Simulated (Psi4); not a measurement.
# MP2/def2-SVP (core potential) run of ZrCl4 (zirconium tetrachloride)

What is the energy change on altering one bond length of ZrCl4 (zirconium tetrachloride) at MP2/def2-SVP (core potential)? 

The results are computed with Psi4 1.11.

12 further runs of the same task are left out: 12 that didn't finish.

## Step 1: The molecule

ZrCl4 has 5 atoms, charge 0, and is taken as a singlet. SMILES: `Cl[Zr](Cl)(Cl)Cl`. Geometry: relaxed at PBE0-D4/def2-TZVP.

Bond lengths: Cl1–Zr2 2.316 Å, Zr2–Cl3 2.316 Å, Zr2–Cl4 2.316 Å, Zr2–Cl5 2.316 Å. Angles: Cl1–Zr2–Cl3 109.5°, Cl1–Zr2–Cl4 109.5°, Cl1–Zr2–Cl5 109.5°, Cl3–Zr2–Cl4 109.5°, Cl3–Zr2–Cl5 109.5°, Cl4–Zr2–Cl5 109.5°.

## Step 2: The energy at MP2/def2-SVP (core potential)

Input file cl4zr.xyz:

```xyz
5
Cl4Zr
Cl    -0.109970    -0.230800     2.301810
Zr     0.000020     0.000000    -0.000020
Cl     1.545400    -1.499220    -0.853260
Cl    -2.081750    -0.430080    -0.919260
Cl     0.646280     2.160110    -0.529270
```

Input file run.py:

```python
import numpy as np
from ase.calculators.psi4 import Psi4
from ase.io import read

a = read('cl4zr.xyz')
calc = Psi4(atoms=a, method='mp2', basis='def2-SVP', memory='2200MB', num_threads=1, charge=0, multiplicity=1, label='cl4zr', reference='rhf')
calc.psi4.set_options({'puream': True, 'e_convergence': 1e-09, 'd_convergence': 1e-08, 'scf_type': 'pk', 'num_frozen_docc': 20, 'mp2_type': 'conv'})
a.calc = calc

print(f'energy: {a.get_potential_energy():.6f} eV')
```

Command:

```console
python run.py
```

cl4zr.dat, shortened:

```text
[...]
    !!!  WARNING: ECP capability is in beta. Please check occupations closely.  !!!
[...]
  Running in c1 symmetry.
[...]
  Nuclear repulsion =  429.068127939897408
[...]
  Multiplicity = 1
[...]
  Nalpha       = 40
  Nbeta        = 40
[...]
    Number of basis functions: 103
[...]
 WARNING: Atomic UHF is not converging! Try casting from a smaller basis or call Rob at CCMST.
   -------------------------
[...]
   @RHF iter   1: -1884.15140730475377   -7.27226e-01   3.89758e-03 DIIS/ADIIS
[...]
   @RHF iter  12: -1884.28659232502491   -1.59162e-12   3.86729e-09 DIIS
[...]
    Orbital Energies [Eh]
    ---------------------
    Doubly Occupied:
       1A   -104.813950     2A   -104.813911     3A   -104.813909
       4A   -104.813909     5A    -10.578502     6A    -10.578499
       7A    -10.578498     8A    -10.578497     9A     -8.052343
      10A     -8.052330    11A     -8.052329    12A     -8.052328
      13A     -8.050632    14A     -8.050632    15A     -8.050622
      16A     -8.050622    17A     -8.050621    18A     -8.050613
      19A     -8.050613    20A     -8.050612    21A     -2.680659
      22A     -1.657299    23A     -1.657298    24A     -1.657298
      25A     -1.105470    26A     -1.090460    27A     -1.090458
      28A     -1.090457    29A     -0.551035    30A     -0.542995
      31A     -0.542993    32A     -0.542991    33A     -0.524012
      34A     -0.524011    35A     -0.503842    36A     -0.503841
[...]
  @RHF Final Energy: -1884.28659232502491
   => Energetics <=
    Nuclear Repulsion Energy =            429.0681279398974084
    One-Electron Energy =               -3473.9344852753383748
    Two-Electron Energy =                1160.5797650104161676
    Total Energy =                      -1884.2865923250249125
[...]
 Multipole Moments:
 ------------------------------------------------------------------------------------
     Multipole            Electronic (a.u.)      Nuclear  (a.u.)        Total (a.u.)
 ------------------------------------------------------------------------------------
 L = 1.  Multiply by 2.5417464519 to convert [e a0] to [Debye]
 Dipole X            :          0.0011196           -0.0010942            0.0000254
 Dipole Y            :         -0.0000944            0.0000912           -0.0000032
 Dipole Z            :         -0.0009647            0.0009118           -0.0000528
 Magnitude           :                                                    0.0000587
[...]
	SCS-MP2 Total Energy (a.u.)        : -1885.01428177587582
	SOS-MP2 Total Energy (a.u.)        : -1884.99394676427778
	SCSN-MP2 Total Energy (a.u.)       : -1884.68125591236026
[...]
	SOS-PI-MP2 Total Energy (a.u.)     : -1885.04835864422034
[...]
	MP2 Total Energy (a.u.)            : -1885.05495179907234
[...]
```

Standard output:

```text
energy: -51294.957971 eV
```

It took 16 s on 1 thread of AMD EPYC 7R43 (Zen 3), shared host; peak memory 0.66 GiB.

## Step 3: The distorted shape, same level

Input file run.py:

```python
import psi4

psi4.set_memory('2200 MB')
psi4.set_num_threads(1)
psi4.core.set_output_file('psi4.out', False)

mol = psi4.geometry("""
0 1
Cl
Zr 1 2.315985
Cl 2 2.316005 1 109.47151
Cl 2 2.6634 1 109.4687 3 119.99965
Cl 2 2.315995 1 109.47057 3 -120.00302
units angstrom
symmetry c1
no_reorient
no_com
""")

psi4.set_options({
    'puream': True,
    'e_convergence': 1e-09,
    'd_convergence': 1e-08,
    'scf_type': 'pk',
    'num_frozen_docc': 20,
    'mp2_type': 'conv',
})

result = psi4.energy('mp2/def2-SVP', molecule=mol)
print(f'total energy {result:.8f} hartree = {result * 27.211386:.5f} eV')
```

Command:

```console
python run.py
```

psi4.out, shortened:

```text
[...]
    !!!  WARNING: ECP capability is in beta. Please check occupations closely.  !!!
[...]
  Running in c1 symmetry.
[...]
  Nuclear repulsion =  414.386551349843160
[...]
  Multiplicity = 1
[...]
  Nalpha       = 40
  Nbeta        = 40
[...]
    Number of basis functions: 103
[...]
   @RHF iter   1: -1884.09558586571802   -8.81952e-01   4.39195e-03 DIIS/ADIIS
[...]
   @RHF iter  12: -1884.26781585775962   -2.84217e-11   8.89351e-09 DIIS
[...]
  @RHF Final Energy: -1884.26781585775962
   => Energetics <=
    Nuclear Repulsion Energy =            414.3865513498431596
    One-Electron Energy =               -3444.4117074969558416
    Two-Electron Energy =                1145.7573402893531238
    Total Energy =                      -1884.2678158577596150
[...]
 Multipole Moments:
 ------------------------------------------------------------------------------------
     Multipole            Electronic (a.u.)      Nuclear  (a.u.)        Total (a.u.)
 ------------------------------------------------------------------------------------
 L = 1.  Multiply by 2.5417464519 to convert [e a0] to [Debye]
 Dipole X            :         -3.2777893            2.5873306           -0.6904587
 Dipole Y            :         -1.8929143            1.4942699           -0.3986444
 Dipole Z            :         -1.3367084            1.0549216           -0.2817869
 Magnitude           :                                                    0.8456089
[...]
	SCS-MP2 Total Energy (a.u.)        : -1884.99122731598163
	SOS-MP2 Total Energy (a.u.)        : -1884.97159701342048
	SCSN-MP2 Total Energy (a.u.)       : -1884.65730727850496
[...]
	SOS-PI-MP2 Total Energy (a.u.)     : -1885.02573402539451
[...]
	MP2 Total Energy (a.u.)            : -1885.03048792110394
[...]
```

The script printed:

```text
total energy -1885.03048792 hartree = -51294.29223 eV
```

It took 15 s on 1 thread of AMD EPYC 7R43 (Zen 3), shared host; peak memory 0.66 GiB.

## Step 4: Results

Level: MP2/def2-SVP (core potential), 20 core orbitals frozen.

| quantity | value |
| --- | --- |
| first shape: total energy | -1885.05495 Eh |
| first shape: HOMO energy (Hartree–Fock orbitals) | -13.01 eV |
| first shape: LUMO energy (Hartree–Fock orbitals) | 1.03 eV |
| first shape: HOMO–LUMO gap (Hartree–Fock orbitals) | 14.04 eV |
| first shape: correlation energy (20 core orbitals frozen) | -768.4 mEh |
| distorted shape: total energy | -1885.03049 Eh |
| distorted shape: HOMO energy (Hartree–Fock orbitals) | -12.12 eV |
| distorted shape: LUMO energy (Hartree–Fock orbitals) | 0.36 eV |
| distorted shape: HOMO–LUMO gap (Hartree–Fock orbitals) | 12.48 eV |
| distorted shape: correlation energy (20 core orbitals frozen) | -762.7 mEh |
| energy change with the Zr2–Cl4 bond stretched from 2.316 to 2.663 Å | 0.666 eV |

**Reading.** With the Zr2–Cl4 bond stretched from 2.316 to 2.663 Å the energy rises by 0.67 eV (64.2 kJ/mol). The first shape isn't relaxed at this level, so the change isn't measured from a minimum.
